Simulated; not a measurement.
# C2H8FNO2Si: molecular dynamics

Purpose: to follow the molecule's vibrations and see whether its bonds hold. The start is relaxed first. Runs: 150 steps of 0.5 fs under a Nosé-Hoover thermostat at 300 K; 150 steps of 0.25 fs under a Langevin thermostat, set from 300 K to 600 K by a schedule. SMILES of the start: COC(O)(F)N[SiH3].

Method: RKS PBE-D4/6-31G*.

## Step 1: The starting structure

Bond lengths: C1–O2 1.483 Å, O2–C3 1.427 Å, C3–O4 1.329 Å, C3–F5 1.333 Å, C3–N6 1.453 Å, N6–Si7 1.667 Å, C1–H8 1.049 Å, C1–H9 1.025 Å, C1–H10 1.103 Å, O4–H11 1.013 Å, N6–H12 1.012 Å, Si7–H13 1.544 Å, Si7–H14 1.513 Å, Si7–H15 1.454 Å. Angles (14 of 23 angles, heavy atoms first): C1–O2–C3 114.9°, O2–C3–O4 110.1°, O2–C3–F5 105.2°, O2–C3–N6 109.4°, O4–C3–F5 109.5°, O4–C3–N6 113.3°, F5–C3–N6 109.0°, C3–N6–Si7 123.8°, O2–C1–H8 107.9°, O2–C1–H9 107.1°, O2–C1–H10 108.3°, C3–O4–H11 101.3°, C3–N6–H12 105.6°, Si7–N6–H12 108.2°.

Coordinates:

```xyz
15

C     1.5030   -1.7130   -0.7018
O     0.7302   -0.6547   -1.3961
C    -0.3451   -0.1008   -0.6381
O    -1.1243   -1.0714   -0.1728
F    -1.0324    0.6469   -1.5020
N     0.1904    0.7564    0.4062
Si   -0.7549    1.6766    1.4248
H     0.8535   -2.5138   -0.5114
H     2.2700   -1.9848   -1.3245
H     1.9009   -1.2912    0.2366
H    -1.8830   -1.0563   -0.8441
H     0.8471    1.3711   -0.0567
H    -1.5806    2.6609    0.5676
H    -1.7173    0.8168    2.2146
H     0.1206    2.4066    2.3270
```

## Step 2: Preparing the start

input.yaml

```yaml
crystal:
  periodic: [false, false, false]
  atoms:
    - { symbol: C, position_ang: [1.503, -1.713, -0.7018] }
    - { symbol: O, position_ang: [0.7302, -0.6547, -1.3961] }
    - { symbol: C, position_ang: [-0.3451, -0.1008, -0.6381] }
    - { symbol: O, position_ang: [-1.1243, -1.0714, -0.1728] }
    - { symbol: F, position_ang: [-1.0324, 0.6469, -1.502] }
    - { symbol: "N", position_ang: [0.1904, 0.7564, 0.4062] }
    - { symbol: Si, position_ang: [-0.7549, 1.6766, 1.4248] }
    - { symbol: H, position_ang: [0.8535, -2.5138, -0.5114] }
    - { symbol: H, position_ang: [2.27, -1.9848, -1.3245] }
    - { symbol: H, position_ang: [1.9009, -1.2912, 0.2366] }
    - { symbol: H, position_ang: [-1.883, -1.0563, -0.8441] }
    - { symbol: H, position_ang: [0.8471, 1.3711, -0.0567] }
    - { symbol: H, position_ang: [-1.5806, 2.6609, 0.5676] }
    - { symbol: H, position_ang: [-1.7173, 0.8168, 2.2146] }
    - { symbol: H, position_ang: [0.1206, 2.4066, 2.327] }
basis:
  gaussian: { orbitals: "6-31G*" }
hamiltonian:
  xc: pbe
  dispersion: d4
relax:
  f_tol: 0.02
  max_steps: 40
scf:
  lower_state_search: "off"
output:
  orbitals: {}
```

The run is started by

```bash
$ dft run input.yaml --threads 2 --pin off --max-ram 3072MiB --backend cpu --events-out ev --progress --plain --runs-dir out
```

The program printed, shortened:

```text
Warning: RAYON_NUM_THREADS=2 ignored (pool sized by the plan → 2); use --threads N
[...]
Functional definition: PBE
[...]
1474 factors; their error is unknown
[...]
mean field -18365.99600471 eV, -674.9379042540 hartree, gradient 4.7e-6 eV, S^2 0.000000; 0 other end points of the search recorded, 0 dependent functions left out
[...]
reference -18365.99603914 eV, -674.9379055192 hartree; 33, 33 occupied and 92, 92 virtual orbitals, 1474 factors
relax step   1: F+E_penalty+E_count = -18366.32974234 eV  Δ(F+E_penalty+E_count) = +0.000e0 eV  max|allowed force component| = 3.680e0 eV/Å  Δτ_max = 0.0000 Å  (20 SCF iters, accepted)
[...]
relax step   3: F+E_penalty+E_count = -18367.11751747 eV  Δ(F+E_penalty+E_count) = -1.820e-1 eV  max|allowed force component| = 6.616e-1 eV/Å  Δτ_max = 0.1105 Å  (19 SCF iters, accepted)
[...]
relax step   5: F+E_penalty+E_count = -18367.15451027 eV  Δ(F+E_penalty+E_count) = -3.699e-2 eV  max|allowed force component| = 1.652e-1 eV/Å  Δτ_max = 0.0917 Å  (20 SCF iters, accepted)
[...]
relax step   7: F+E_penalty+E_count = -18367.17843771 eV  Δ(F+E_penalty+E_count) = -1.319e-2 eV  max|allowed force component| = 2.264e-1 eV/Å  Δτ_max = 0.1467 Å  (19 SCF iters, accepted)
[...]
relax step   8: F+E_penalty+E_count = -18367.16457475 eV  Δ(F+E_penalty+E_count) = +1.386e-2 eV  max|allowed force component| = 1.215e0 eV/Å  Δτ_max = 0.1974 Å  (19 SCF iters, rejected (line search))
[...]
relax step   9: F+E_penalty+E_count = -18367.18919147 eV  Δ(F+E_penalty+E_count) = -1.075e-2 eV  max|allowed force component| = 7.864e-2 eV/Å  Δτ_max = 0.0987 Å  (20 SCF iters, accepted)
[...]
1474 factors; their error is unknown
```

## Step 3: The log goes on: start relaxed

Output, continued, shortened:

```text
mean field -18366.86216238 eV, -674.9697349612 hartree, gradient 2.0e-6 eV, S^2 0.000000; 0 other end points of the search recorded, 0 dependent functions left out
[...]
reference -18366.86219735 eV, -674.9697362462 hartree; 33, 33 occupied and 92, 92 virtual orbitals, 1474 factors
relax step  10: F+E_penalty+E_count = -18367.19645904 eV  Δ(F+E_penalty+E_count) = -7.268e-3 eV  max|allowed force component| = 4.209e-2 eV/Å  Δτ_max = 0.0985 Å  (20 SCF iters, accepted)
[...]
relax step  15: F+E_penalty+E_count = -18367.20443362 eV  Δ(F+E_penalty+E_count) = +9.955e-5 eV  max|allowed force component| = 2.960e-2 eV/Å  Δτ_max = 0.0218 Å  (21 SCF iters, rejected (line search))
[...]
relax step  16: F+E_penalty+E_count = -18367.20465134 eV  Δ(F+E_penalty+E_count) = -1.182e-4 eV  max|allowed force component| = 6.221e-3 eV/Å  Δτ_max = 0.0087 Å  (22 SCF iters, accepted)
[...]
Atom 7 at     0.626524    -2.391597    -0.151994 Å, force    -0.001628    -0.001192     0.000971 eV/Å
Atom 8 at     2.088417    -2.235171    -1.197086 Å, force     0.001219    -0.000957    -0.001651 eV/Å
Atom 9 at     1.895661    -1.187743     0.260289 Å, force     0.001083     0.000293     0.000429 eV/Å
Atom 10 at    -1.832985    -0.982937    -1.020679 Å, force     0.002067     0.002726     0.002027 eV/Å
Atom 11 at     1.088486     1.396536    -0.065454 Å, force     0.001110    -0.000572    -0.001904 eV/Å
Atom 12 at    -2.060881     2.128925     0.908681 Å, force    -0.004085    -0.000651    -0.001855 eV/Å
Atom 13 at    -1.161122     0.510239     2.494063 Å, force    -0.002624    -0.002215     0.001073 eV/Å
Atom 14 at     0.015849     2.608495     2.099237 Å, force     0.004207     0.000282    -0.000810 eV/Å
Dipole moment:     0.128095    -0.181710     0.050002 e Å
Checks for a lower state left out: stability, starts, cluster_reference, orbital_swaps, neighbouring_geometries, increment
```

Run time: 72 s. Hardware: 2 threads of Arm Neoverse N1, shared host; peak memory 0.18 GiB.

Relaxation path:

```csv
step,energy from step 1 (eV),largest force component (eV/Å)
1,0.0000,3.6796
2,-0.6058,1.9159
3,-0.7878,0.6616
4x,-0.7854,0.8343
5,-0.8248,0.1652
6,-0.8355,0.0790
7,-0.8487,0.2264
8x,-0.8348,1.2146
9,-0.8594,0.0786
10,-0.8667,0.0421
11,-0.8720,0.1003
12x,-0.8558,0.3877
13,-0.8739,0.0487
14,-0.8748,0.0172
15x,-0.8747,0.0296
16,-0.8749,0.0062
```

Step 1 is the start. 4 steps were tried and not accepted (4, 8, 12, 15; marked x where the table lists them).

After: Bond lengths: C1–O2 1.434 Å, O2–C3 1.397 Å, C3–O4 1.402 Å, C3–F5 1.404 Å, C3–N6 1.413 Å, N6–Si7 1.764 Å, C1–H8 1.104 Å, C1–H9 1.100 Å, C1–H10 1.105 Å, O4–H11 0.980 Å, N6–H12 1.020 Å, Si7–H13 1.500 Å, Si7–H14 1.496 Å, Si7–H15 1.501 Å. Angles (14 of 23 angles, heavy atoms first): C1–O2–C3 113.7°, O2–C3–O4 114.3°, O2–C3–F5 102.0°, O2–C3–N6 113.9°, O4–C3–F5 107.8°, O4–C3–N6 106.2°, F5–C3–N6 112.7°, C3–N6–Si7 121.0°, O2–C1–H8 111.1°, O2–C1–H9 105.6°, O2–C1–H10 111.4°, C3–O4–H11 105.6°, C3–N6–H12 112.3°, Si7–N6–H12 119.1°.

## Step 4: Run 1

150 steps of 0.5 fs under a Nosé-Hoover thermostat at 300 K, from the relaxed start.

input.yaml

```yaml
crystal:
  periodic: [false, false, false]
  atoms:
    - { symbol: C, position_ang: [1.368174, -1.688903, -0.571051] }
    - { symbol: O, position_ang: [0.74278, -0.737624, -1.442456] }
    - { symbol: C, position_ang: [-0.230954, 0.04399, -0.815396] }
    - { symbol: O, position_ang: [-1.288976, -0.689403, -0.26029] }
    - { symbol: F, position_ang: [-0.742591, 0.789268, -1.889067] }
    - { symbol: "N", position_ang: [0.271098, 0.859546, 0.224186] }
    - { symbol: Si, position_ang: [-0.80138, 1.52568, 1.456318] }
    - { symbol: H, position_ang: [0.626524, -2.391597, -0.151994] }
    - { symbol: H, position_ang: [2.088417, -2.235171, -1.197086] }
    - { symbol: H, position_ang: [1.895661, -1.187743, 0.260289] }
    - { symbol: H, position_ang: [-1.832985, -0.982937, -1.020679] }
    - { symbol: H, position_ang: [1.088486, 1.396536, -0.065454] }
    - { symbol: H, position_ang: [-2.060881, 2.128925, 0.908681] }
    - { symbol: H, position_ang: [-1.161122, 0.510239, 2.494063] }
    - { symbol: H, position_ang: [0.015849, 2.608495, 2.099237] }
basis:
  gaussian: { orbitals: "6-31G*" }
hamiltonian:
  xc: pbe
  dispersion: d4
md:
  timestep: 0.5
  n_steps: 150
  ensemble: nvt_nose_hoover
  temperature: 300.0
  initial_velocities: maxwell_boltzmann
  seed: 962481
  nose_hoover: { tau: 1.0, chain_length: 1 }
scf:
  lower_state_search: "off"
```

The run is started by

```bash
$ dft run input.yaml --threads 2 --pin off --max-ram 3072MiB --backend cpu --events-out ev --progress --plain --runs-dir out
```

The program printed, shortened:

```text
Warning: RAYON_NUM_THREADS=2 ignored (pool sized by the plan → 2); use --threads N
[...]
Functional definition: PBE
[...]
1474 factors; their error is unknown
[...]
mean field -18366.86874764 eV, -674.9699769649 hartree, gradient 1.3e-6 eV, S^2 0.000000; 0 other end points of the search recorded, 0 dependent functions left out
[...]
reference -18366.86878247 eV, -674.9699782448 hartree; 33, 33 occupied and 92, 92 virtual orbitals, 1474 factors
md step     0: t =     0.00 fs  T =   300.0 K  F+E_penalty+E_count = -18367.20465986 eV  E_kin = 0.504114 eV  conserved = -18366.70054586 eV  (20 SCF iters)
[...]
md step    18: t =     9.00 fs  T =   320.9 K  F+E_penalty+E_count = -18366.77674023 eV  E_kin = 0.539197 eV  conserved = -18366.69946928 eV  (21 SCF iters, 3 dispersion substeps)
[...]
md step    36: t =    18.00 fs  T =   319.5 K  F+E_penalty+E_count = -18366.64634411 eV  E_kin = 0.536876 eV  conserved = -18366.69934300 eV  (22 SCF iters, 3 dispersion substeps)
[...]
md step    54: t =    27.00 fs  T =   311.7 K  F+E_penalty+E_count = -18366.48266214 eV  E_kin = 0.523781 eV  conserved = -18366.69924973 eV  (21 SCF iters, 3 dispersion substeps)
[...]
md step    72: t =    36.00 fs  T =   297.0 K  F+E_penalty+E_count = -18366.61467649 eV  E_kin = 0.499113 eV  conserved = -18366.69975838 eV  (21 SCF iters, 3 dispersion substeps)
md step    73: t =    36.50 fs  T =   284.3 K  F+E_penalty+E_count = -18366.61824284 eV  E_kin = 0.477654 eV  conserved = -18366.69978672 eV  (21 SCF iters, 3 dispersion substeps)
md step    74: t =    37.00 fs  T =   276.9 K  F+E_penalty+E_count = -18366.61797923 eV  E_kin = 0.465315 eV  conserved = -18366.69980243 eV  (21 SCF iters, 3 dispersion substeps)
```

## Step 5: More of the same log: dynamics from the start

The log, continued, shortened:

```text
md step    75: t =    37.50 fs  T =   277.7 K  F+E_penalty+E_count = -18366.61382449 eV  E_kin = 0.466696 eV  conserved = -18366.69980016 eV  (21 SCF iters, 3 dispersion substeps)
[...]
md step    94: t =    47.00 fs  T =   303.6 K  F+E_penalty+E_count = -18366.53304300 eV  E_kin = 0.510140 eV  conserved = -18366.69939467 eV  (21 SCF iters, 3 dispersion substeps)
[...]
md step   113: t =    56.50 fs  T =   320.9 K  F+E_penalty+E_count = -18366.63924865 eV  E_kin = 0.539290 eV  conserved = -18366.69944823 eV  (21 SCF iters, 3 dispersion substeps)
[...]
md step   132: t =    66.00 fs  T =   314.0 K  F+E_penalty+E_count = -18366.63903855 eV  E_kin = 0.527620 eV  conserved = -18366.69955274 eV  (21 SCF iters, 3 dispersion substeps)
[...]
Atom 7 at     0.591529    -2.624900    -0.512372 Å, force    -0.754455    -0.047441     0.229668 eV/Å
Atom 8 at     2.104790    -2.210881    -1.218951 Å, force     0.153243     0.206269    -0.458719 eV/Å
Atom 9 at     1.692030    -1.437530     0.280124 Å, force    -0.354517     0.102837     0.114609 eV/Å
Atom 10 at    -2.042736    -0.674177    -0.522133 Å, force     0.419303     0.255171    -0.526397 eV/Å
Atom 11 at     1.323601     1.310763     0.212701 Å, force     0.160133     0.155301    -0.341001 eV/Å
Atom 12 at    -2.223116     1.575857     0.764216 Å, force    -0.147096     0.190004     0.012373 eV/Å
Atom 13 at    -0.884270     0.505857     2.575409 Å, force    -0.223749     0.164325    -0.174221 eV/Å
Atom 14 at    -0.461959     2.771685     1.944161 Å, force     0.077228     0.284283     0.032640 eV/Å
Dipole moment:     0.107704    -0.190805     0.135505 e Å
Checks for a lower state left out: stability, starts, cluster_reference, orbital_swaps, neighbouring_geometries, increment
```

Wall time 9 min (2 threads of Arm Neoverse N1, shared host); peak memory 0.17 GiB.

## Step 6: What the atoms did

The trajectory, every 8 steps (energies from step 0):

```csv
time (fs),T (K),potential energy change (meV/atom),conserved energy change (meV/atom)
0.0,300,0.0,0.00
4.0,314,14.5,0.06
8.0,314,28.5,0.08
12.0,295,25.8,0.05
16.0,282,29.6,0.04
20.0,293,42.4,0.10
24.0,276,41.3,0.05
28.0,290,50.7,0.10
32.0,292,47.8,0.08
36.0,297,39.3,0.05
40.0,312,44.8,0.08
44.0,320,49.5,0.09
48.0,320,42.6,0.07
52.0,314,37.1,0.05
56.0,310,37.7,0.07
60.0,296,33.5,0.05
64.0,291,34.4,0.06
68.0,283,40.9,0.07
72.0,284,41.7,0.08
75.0,307,34.5,0.06
```

time (fs), T (K) and a bar:
```
      0.0        300 ################
      3.5        303 ###################
      6.5        291 ########
     10.0        297 ##############
     13.0        314 ############################
     16.5        294 ##########
     19.5        293 ##########
     23.0        293 ##########
     26.0        316 ##############################
     29.5        307 ######################
     32.5        282 
     36.0        297 #############
     39.0        311 ##########################
     42.5        304 ####################
     45.5        283 ##
     49.0        300 ################
     52.0        314 ############################
     55.5        296 #############
     58.5        289 ######
     62.0        299 ###############
     65.0        316 ##############################
     68.5        294 ###########
     71.5        289 #######
     75.0        307 #######################
```

## Step 7: Frames from the trajectory

Positions (Å) and forces (eV/Å):

```xyz
15
time_fs=10.5 T=286 dE=0.4083
C     1.335   -1.718   -0.569    0.263   -0.438    0.333
O     0.721   -0.728   -1.363    0.870   -0.395   -2.088
C    -0.240    0.030   -0.813    0.604    2.362    1.446
O    -1.260   -0.682   -0.256   -0.721   -0.432    0.645
F    -0.770    0.832   -1.839    0.276   -0.476   -0.390
N     0.334    0.945    0.211   -0.515   -1.521   -1.268
Si   -0.801    1.496    1.389   -0.160   -1.050    1.318
H     0.601   -2.445   -0.191   -0.137    0.008    0.211
H     2.027   -2.265   -1.227    0.043    0.151   -0.068
H     1.898   -1.274    0.271   -0.083    0.006    0.054
H    -1.669   -1.194   -0.985   -0.045    0.075    0.003
H     1.112    1.453   -0.212   -0.188    0.177    0.211
H    -2.110    1.908    0.825   -0.169    0.503   -0.028
H    -1.127    0.301    2.308    0.068    0.557   -0.305
H    -0.052    2.433    2.272   -0.107    0.472   -0.073
15
time_fs=21.5 T=317 dE=0.6297
C     1.302   -1.780   -0.542   -0.015    1.067   -0.445
O     0.737   -0.732   -1.386   -0.314    0.140   -0.003
C    -0.207    0.144   -0.741   -0.661   -3.630   -2.967
O    -1.259   -0.685   -0.205    0.861    0.925    0.183
F    -0.790    0.862   -1.796    0.296   -0.142   -0.373
N     0.377    0.965    0.141    0.497    1.652    2.571
Si   -0.810    1.443    1.344   -0.865    1.184    0.874
H     0.538   -2.466   -0.151   -0.132   -0.150   -0.118
H     1.996   -2.265   -1.240    0.045   -0.329    0.189
H     1.860   -1.364    0.320   -0.025    0.099   -0.090
H    -1.433   -1.315   -0.942   -0.015    0.262    0.077
H     0.988    1.674   -0.277   -0.167   -0.335   -0.101
H    -2.096    2.039    0.772    0.379   -0.217    0.070
H    -1.122    0.220    2.091   -0.106   -0.195    0.462
H    -0.294    2.529    2.281    0.222   -0.329   -0.328
15
time_fs=32.0 T=292 dE=0.7174
C     1.257   -1.794   -0.542   -0.045    0.541   -0.216
O     0.744   -0.736   -1.435    0.082   -0.932   -0.012
C    -0.180    0.077   -0.812    0.404    1.799    1.982
O    -1.206   -0.639   -0.137    0.929   -0.505   -1.506
F    -0.794    0.881   -1.772    0.424   -0.730   -0.659
N     0.426    1.033    0.182   -0.546   -1.671   -1.468
Si   -0.848    1.405    1.331    0.053    1.988    0.189
H     0.453   -2.466   -0.226   -0.317    0.070    0.307
H     1.958   -2.437   -1.082    0.214    0.372   -0.560
H     1.774   -1.350    0.327   -0.204    0.060   -0.022
H    -1.335   -1.341   -0.829   -0.688    0.014    0.585
H     0.768    1.799   -0.421   -0.010   -0.054    0.574
H    -2.002    2.124    0.675   -0.250   -0.441    0.106
H    -1.165    0.230    2.137   -0.171   -0.274    0.465
H    -0.296    2.548    2.146    0.126   -0.239    0.237
15
time_fs=43.0 T=317 dE=0.7507
C     1.198   -1.772   -0.568    0.529    0.452    0.101
O     0.744   -0.776   -1.479   -0.745    1.169    0.198
C    -0.131    0.098   -0.798   -0.517   -0.173   -1.460
O    -1.106   -0.605   -0.118   -0.702    0.107    1.914
F    -0.773    0.865   -1.783    0.439   -0.326   -0.541
N     0.427    0.996    0.168   -0.663   -0.066    0.607
Si   -0.887    1.415    1.340    0.380   -1.171    0.922
H     0.367   -2.385   -0.210   -0.053   -0.549   -0.112
H     1.945   -2.305   -1.157    0.190   -0.499    0.215
H     1.635   -1.286    0.326    0.261   -0.125   -0.072
H    -1.663   -1.319   -0.485    0.574    0.291   -0.975
H     0.653    1.903   -0.269    0.409   -0.458   -0.286
H    -2.127    1.862    0.672   -0.276    0.368   -0.059
H    -1.260    0.344    2.373    0.217    0.329   -0.490
H    -0.188    2.413    2.181   -0.045    0.652    0.037
15
time_fs=53.5 T=297 dE=0.5549
C     1.178   -1.753   -0.591    1.220   -0.492   -0.095
O     0.711   -0.766   -1.512    0.103    0.147    0.232
C    -0.121    0.122   -0.840    0.007   -0.453    1.844
O    -1.051   -0.584   -0.032   -1.395   -0.921   -1.921
F    -0.734    0.831   -1.825   -0.480    0.239   -0.805
N     0.391    0.948    0.180    0.643    1.365    0.092
Si   -0.912    1.419    1.367    0.507    0.077    0.158
H     0.426   -2.490   -0.314   -0.602    0.005    0.280
H     1.958   -2.342   -1.084    0.283    0.167   -0.464
H     1.644   -1.296    0.299   -0.277    0.066    0.085
H    -1.588   -1.001   -0.754   -0.424   -0.238    0.764
H     0.910    1.725   -0.249    0.141   -0.001    0.414
H    -2.245    1.784    0.760    0.254    0.187   -0.017
H    -1.242    0.445    2.472    0.281   -0.028   -0.249
H    -0.254    2.590    2.096   -0.260   -0.117   -0.319
15
time_fs=64.5 T=304 dE=0.5284
C     1.226   -1.787   -0.622   -0.417    1.349   -0.410
O     0.688   -0.743   -1.517    0.926   -0.379    1.228
C    -0.120    0.114   -0.785   -0.282    0.295   -1.184
O    -1.085   -0.607   -0.033   -0.919    0.035   -0.205
F    -0.719    0.807   -1.895   -0.271   -0.074    1.049
N     0.390    0.986    0.209   -0.766   -0.585    0.073
Si   -0.912    1.423    1.392    0.637    1.309   -1.215
H     0.399   -2.440   -0.364   -0.097   -0.759   -0.041
H     2.039   -2.242   -1.188    0.166   -0.301    0.091
H     1.537   -1.298    0.316    0.455   -0.148   -0.024
H    -1.843   -0.888   -0.601    0.394    0.248   -0.107
H     1.249    1.496    0.037   -0.044    0.183   -0.252
H    -2.230    1.867    0.781    0.173   -0.519    0.056
H    -1.027    0.431    2.456   -0.153   -0.265    0.583
H    -0.456    2.800    1.851    0.198   -0.390    0.359
15
time_fs=75.0 T=307 dE=0.5171
C     1.253   -1.776   -0.680    1.433   -0.754    0.695
O     0.722   -0.740   -1.448   -0.013    0.906    0.033
C    -0.142    0.127   -0.783   -0.844   -0.671   -0.460
O    -1.173   -0.633   -0.069    0.444    0.559   -0.057
F    -0.721    0.780   -1.917    0.025   -0.054    1.228
N     0.360    1.003    0.226   -0.750   -0.856   -0.943
Si   -0.884    1.453    1.394    0.375   -0.442    0.616
H     0.592   -2.625   -0.512   -0.754   -0.047    0.230
H     2.105   -2.211   -1.219    0.153    0.206   -0.459
H     1.692   -1.438    0.280   -0.354    0.103    0.115
H    -2.043   -0.674   -0.522    0.419    0.255   -0.526
H     1.324    1.311    0.213    0.160    0.155   -0.341
H    -2.223    1.576    0.764   -0.147    0.190    0.012
H    -0.884    0.506    2.575   -0.224    0.164   -0.174
H    -0.462    2.772    1.944    0.077    0.284    0.033
```

Reading of run 1. Against a set 300 K the second half averages 301 K with a spread of 14 K. A thermostat time of 1 fs is as short as the fastest vibrations or shorter, so the thermostat can drive swings of its own. The conserved energy strays from its start by at most 0.11 meV/atom, 0.3 % of the mean kinetic energy, so a step of 0.5 fs is short enough over this time. The bonds all hold.

(Continued in part 2 of 2.)
